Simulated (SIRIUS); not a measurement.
RaF2 in SIRIUS: convergence with wave cutoff

RaF2:

```
Ra F
1.0
     0.00000    3.18400    3.18400
     3.18400    0.00000    3.18400
     3.18400    3.18400    0.00000
Ra F
1 2
Direct
  0.00000 0.00000 0.00000
  0.75000 0.75000 0.75000
  0.25000 0.25000 0.25000
```

```yaml
Program: SIRIUS 7.12.0
Task: single point
Functional: PBE
Potentials_or_basis: PseudoDojo 0.5 PBE standard (scalar relativistic) with in-house norm-conserving actinide files, PBE (scalar relativistic)
Cutoff: 288 eV
Density_cutoff: 1152 eV
k_mesh: 6 × 6 × 6
Occupations: cold, width 0.05 eV
Spin: no spin polarisation
```

These are the settings of the first run; the series varies wave cutoff, with any setting tied to it.

Hardware: 1 thread of AMD EPYC 9R45 96-Core Processor (Zen 5), on a shared host.

```csv
wave cutoff,energy less the tightest run (meV/atom),pressure (GPa),gap on the mesh (eV),SCF cycles,CPU time (s),peak memory (GiB)
287.9 eV,49153.24,-798.86,4.303,13,4.5,0.19
414.6 eV,11449.78,-253.79,5.195,23,6.2,0.2
564.3 eV,2564.67,-68.57,5.805,23,13,0.21
737 eV,380.73,-15.89,6.090,28,23,0.26
932.8 eV,18.99,0.09,6.113,27,26,0.31
1151.6 eV,0.58,1.73,6.113,26,44,0.39
1523 eV,0.25,1.73,6.113,28,58,0.56
1946.2 eV,0.00,1.73,6.113,27,84,0.78
```

Against the tightest run, the energy stays within 1 meV/atom from 1151.6 eV on; the pressure stays within 0.1 GPa from 1151.6 eV on; the gap on the mesh stays within 0.01 eV from 932.8 eV on. The tightest run that finished is the yardstick and may itself not be fully converged.

Caveat, for the tightest run too: spin-orbit coupling is left out, which moves the levels of the heavy elements.
